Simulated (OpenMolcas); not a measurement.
# Eu³⁺ in CaF2: CASSCF levels and susceptibility, part 2 of 2

Which state of Eu³⁺ lies lowest among these ligands, how large is the field, and what χT follows?

OpenMolcas 26.06; ANO-RCC-VDZP, DKH2, active space 6 electrons in 7 orbitals (4f), orbitals: highest spin of each parity. Surroundings: its 8 nearest fluoride ions at 2.425 Å, on the cation site of CaF2 (a = 5.46294 Å). The rest of the host is ab initio model potentials to 7.6 Å and point charges beyond; the distance is set by hand, nothing relaxes, and no local charge compensation is placed. Ligand basis ANO-RCC-VDZP.

## 6. State interaction with spin-orbit coupling

Input file a.inp:

```
&RASSI
NrOfJobIphs=2 7 77
1 2 3 4 5 6 7
1 2 3 4 5 6 7 8 9 10 11 12 13 14 15 16 17 18 19 20 21 22 23 24 25 26 27
28 29 30 31 32 33 34 35 36 37 38 39 40 41 42 43 44 45 46 47 48 49 50 51
52 53 54 55 56 57 58 59 60 61 62 63 64 65 66 67 68 69 70 71 72 73 74 75
76 77
IphNames
JOB001
JOB002
EJob
SpinOrbit
DIPRint=1.0
SOCoupling=1000.0
Subsets=2
Property=9
'ANGMOM' 1 'ANGMOM' 2 'ANGMOM' 3 'MLTPL  1' 1 'MLTPL  1' 2 'MLTPL  1' 3
'AMFI' 1 'AMFI' 2 'AMFI' 3
SOProperty=3
'ANGMOM' 1 'ANGMOM' 2 'ANGMOM' 3
```

Launch:

```
> OMP_NUM_THREADS=1 MOLCAS_MEM=2457 MOLCAS_PROJECT=a pymolcas a.inp > a.log
```

The program printed:

```text
SPIN-FREE ENERGIES:
  (Shifted by EMIN (a.u.) =     -11633.3488195933)

 SF State       Relative EMIN(au)   Rel lowest level(eV)    D:o, cm**(-1)

     1             0.0000000000        0.0000000000              0.0000
     2             0.0030484581        0.0829527722            669.0592
     3             0.0030484581        0.0829527722            669.0592
     4             0.0030484581        0.0829527722            669.0592
     5             0.0035562128        0.0967694813            780.4985
     6             0.0035562128        0.0967694813            780.4985
     7             0.0035562128        0.0967694813            780.4985
     8             0.1126697813        3.0659009380          24728.1587
     9             0.1126697813        3.0659009380          24728.1587
    10             0.1130770462        3.0769831791          24817.5430
    11             0.1130770462        3.0769831791          24817.5430
    12             0.1130770462        3.0769831791          24817.5430
    13             0.1272996103        3.4639988652          27939.0350
    14             0.1272996103        3.4639988652          27939.0350
    15             0.1273884972        3.4664176017          27958.5435
    16             0.1273884972        3.4664176017          27958.5435
    17             0.1273884972        3.4664176017          27958.5435
    18             0.1276249643        3.4728521994          28010.4420
    19             0.1292211084        3.5162854910          28360.7551
    20             0.1292211084        3.5162854910          28360.7551
    21             0.1292211084        3.5162854910          28360.7551
    22             0.1294716337        3.5231026325          28415.7391
    23             0.1294716337        3.5231026325          28415.7391
    24             0.1294716337        3.5231026325          28415.7391
    25             0.1297971870        3.5319613881          28487.1898
    26             0.1297971870        3.5319613881          28487.1898
    27             0.1297971870        3.5319613881          28487.1898
    28             0.1298109144        3.5323349301          28490.2026
    29             0.1298109144        3.5323349301          28490.2026
    30             0.1344304574        3.6580390992          29504.0751
    31             0.1344304574        3.6580390992          29504.0751
    32             0.1344304574        3.6580390992          29504.0751
    33             0.1345598455        3.6615599280          29532.4725
    34             0.1345598455        3.6615599280          29532.4725
    35             0.1350514582        3.6749373915          29640.3690
    36             0.1350514582        3.6749373915          29640.3690
    37             0.1350514582        3.6749373915          29640.3690
    38             0.1359393657        3.6990985861          29835.2422
    39             0.1543357769        4.1996904356          33872.7877
    40             0.1543357769        4.1996904356          33872.7877
Eigenvalues of complex Hamiltonian:
   -----------------------------------
  (Shifted by EMIN (a.u.) =     -11633.3488195933)

 SO State       Relative EMIN(au)   Rel lowest level(eV)    D:o, cm**(-1)

     1            -0.0148836410        0.0000000000              0.0000
     2            -0.0133220404        0.0424933169            342.7317
     3            -0.0133220405        0.0424933158            342.7317
     4            -0.0133220405        0.0424933149            342.7317
     5            -0.0107549828        0.1123465128            906.1357
     6            -0.0107549828        0.1123465125            906.1357
     7            -0.0107549828        0.1123465122            906.1357
     8            -0.0098392891        0.1372638071           1107.1073
     9            -0.0098392891        0.1372638073           1107.1073
    10            -0.0064773105        0.2287479056           1844.9763
    11            -0.0064773105        0.2287479053           1844.9763
    12            -0.0064773106        0.2287479050           1844.9763
    13            -0.0064016623        0.2308063992           1861.5792
    14            -0.0064016623        0.2308063987           1861.5791
    15            -0.0064016623        0.2308063990           1861.5792
    16            -0.0058201301        0.2466306972           1989.2107
    17            -0.0031265090        0.3199278601           2580.3922
    18            -0.0018736142        0.3540208636           2855.3708
    19            -0.0018736143        0.3540208619           2855.3708
    20            -0.0018736143        0.3540208629           2855.3708
    21            -0.0013818724        0.3674018420           2963.2957
    22            -0.0013818724        0.3674018414           2963.2957
    23            -0.0013818724        0.3674018418           2963.2957
    24            -0.0009986429        0.3778300462           3047.4048
    25            -0.0009986429        0.3778300461           3047.4048
    26             0.0028690632        0.4830756917           3896.2682
    27             0.0028690632        0.4830756915           3896.2682
    28             0.0028690632        0.4830756915           3896.2682
    29             0.0035311187        0.5010911389           4041.5726
    30             0.0035311187        0.5010911398           4041.5726
    31             0.0035311187        0.5010911396           4041.5726
    32             0.0039773655        0.5132341336           4139.5125
    33             0.0039773655        0.5132341336           4139.5125
    34             0.0040048843        0.5139829575           4145.5521
    35             0.0040048843        0.5139829575           4145.5521
    36             0.0040048843        0.5139829576           4145.5521
    37             0.0088490712        0.6457999989           5208.7283
    38             0.0089501676        0.6485509707           5230.9163
    39             0.0089501675        0.6485509698           5230.9163
    40             0.0089501675        0.6485509689           5230.9163
    41             0.0089747736        0.6492205344           5236.3167
Weights of the five most important spin-orbit-free states for each spin-orbit state.

 SO State  Total energy (au)           Spin-free states, spin, and weights
 -------------------------------------------------------------------------------------------------------
    1        -0.014884       1 3.0  0.1975    5 3.0  0.1294    6 3.0  0.1294    7 3.0  0.1294    2 3.0  0.1232
    2        -0.013322       7 3.0  0.2538    1 3.0  0.2156    3 3.0  0.1762    6 3.0  0.1192    4 3.0  0.1081
    3        -0.013322       1 3.0  0.2156    2 3.0  0.1772    4 3.0  0.1728    6 3.0  0.1654    7 3.0  0.1133
    4        -0.013322       5 3.0  0.2616    1 3.0  0.2156    3 3.0  0.1737    2 3.0  0.1072    6 3.0  0.1055
    5        -0.010755       1 3.0  0.3755    6 3.0  0.1891    7 3.0  0.1835    4 3.0  0.1099    2 3.0  0.0605
    6        -0.010755       1 3.0  0.3755    5 3.0  0.1851    7 3.0  0.1844    3 3.0  0.1578    6 3.0  0.0453
    7        -0.010755       1 3.0  0.3755    5 3.0  0.1875    6 3.0  0.1804    2 3.0  0.1099    4 3.0  0.0602
    8        -0.009839       2 3.0  0.2366    3 3.0  0.2033    4 3.0  0.2007    7 3.0  0.1360    5 3.0  0.1359
    9        -0.009839       4 3.0  0.2264    3 3.0  0.2238    2 3.0  0.1904    6 3.0  0.1612    5 3.0  0.0854
   10        -0.006477       1 3.0  0.2465    3 3.0  0.1846    7 3.0  0.1403    6 3.0  0.1386    4 3.0  0.1228
   11        -0.006477       1 3.0  0.2465    2 3.0  0.1848    4 3.0  0.1826    5 3.0  0.1385    7 3.0  0.1369
   12        -0.006477       1 3.0  0.2465    3 3.0  0.1828    5 3.0  0.1405    6 3.0  0.1367    2 3.0  0.1225
```

These steps: 1.9 min of run time, 1 thread of Arm Neoverse V1, shared host.

States without spin-orbit coupling:

```tsv
state	degeneracy	E (cm-1)	free-ion L (%)
7A2	1	0	F (100)
7T1	3	669	F (100)
7T2	3	780	F (100)
5E	2	24728	D (100)
5T2	3	24818	D (99)
5E	2	27939	L (97)
5T1	3	27959	L (98)
5A1	1	28010	L (98)
5T1	3	28361	L (100)
5T2	3	28416	L (98)
5T2	3	28487	L (99)
5E	2	28490	L (99)
5T2	3	29504	G (96)
5E	2	29532	G (97)
5T1	3	29640	G (98)
5A1	1	29835	G (98)
5T1	3	33873	H (100)
5E	2	33893	H (100)
5T1	3	34172	H (100)
5T2	3	34265	H (100)
```

With spin-orbit coupling:

| E (cm-1) | Degeneracy | Label | 2S+1 | J | abs mJ (%) |
| --- | --- | --- | --- | --- | --- |
| 0.0 | 1 | A1 | 7 | 0.16 | 0 (100) |
| 342.7 | 3 | T1 | 7 | 1.08 | 1 (66) |
| 906.1 | 3 | T2 | 7 | 2.09 | 1 (66) |
| 1107 | 2 | E | 7 | 2.00 | 2 (50) |
| 1845 | 3 | T1 | 7 | 3.05 | 3 (40) |
| 1862 | 3 | T2 | 7 | 3.00 | 1 (42) |
| 1989 | 1 | A2 | 7 | 3.00 | 2 (100) |
| 2580 | 1 | A1 | 7 | 4.02 | 0 (58) |
| 2855 | 3 | T1 | 7 | 4.00 | 1 (56) |
| 2963 | 3 | T2 | 7 | 4.01 | 3 (58) |
| 3047 | 2 | E | 7 | 4.00 | 2 (50) |
| 3896 | 3 | T2 | 7 | 4.99 | 2 (33) |
| 4042 | 3 | T1 | 7 | 4.98 | 3 (31) |
| 4140 | 2 | E | 7 | 5.01 | 2 (50) |
| 4146 | 3 | T1 | 7 | 5.01 | 4 (32) |
| 5209 | 1 | A1 | 7 | 5.98 | 4 (87) |
| 5231 | 3 | T1 | 7 | 5.98 | 4 (33) |
| 5236 | 3 | T2 | 7 | 5.99 | 5 (43) |
| 5347 | 2 | E | 7 | 6.01 | 0 (44) |
| 5355 | 3 | T2 | 7 | 6.01 | 1 (49) |
| 5369 | 1 | A2 | 7 | 6.01 | 2 (69) |
| 22785 | 1 | A1 | 5 | 0.06 | 0 (100) |
| 23623 | 3 | T1 | 5 | 1.02 | 1 (67) |
| 25324 | 2 | E | 5 | 2.02 | 2 (50) |

The table of states holds 20 of 35 computed; the rest, higher up, is left out.

Powder χT (cm³ K/mol): 0.01 at 2 K, 0.03 at 5 K, 0.06 at 10 K, 0.12 at 20 K, 0.31 at 50 K, 0.61 at 100 K, 0.88 at 150 K, 1.09 at 200 K, 1.25 at 250 K, 1.38 at 300 K.

The orbitals of the open shell are 99 to 100 % metal; the Mulliken charge of the metal is +2.40 e.

## 7. What came out

This closing draws on all 2 parts.

| quantity | value |
| --- | --- |
| method | CASSCF |
| spin-free ground state | 7A2, 1-fold in its orbital part |
| first state of the same spin within the active space | 7T1 at 669 cm⁻¹ |
| lowest level | 1-fold A1 |
| next level | 342.7 cm⁻¹ |
| χT at 300 K | 1.38 cm³ K/mol |
| effective moment at 300 K | 3.33 μB |

The spin-free ground state (7A2) comes to 100 % from free-ion F terms and keeps the highest spin of the shell. The quintets, triplets rest on orbitals optimised for another spin in at least one step, which raises them against the optimised states. Not all states of the active space went into the spin-orbit step. High states of lower spin are left out of the spin-orbit mixing, and CASSCF puts spin-flip levels too high. 
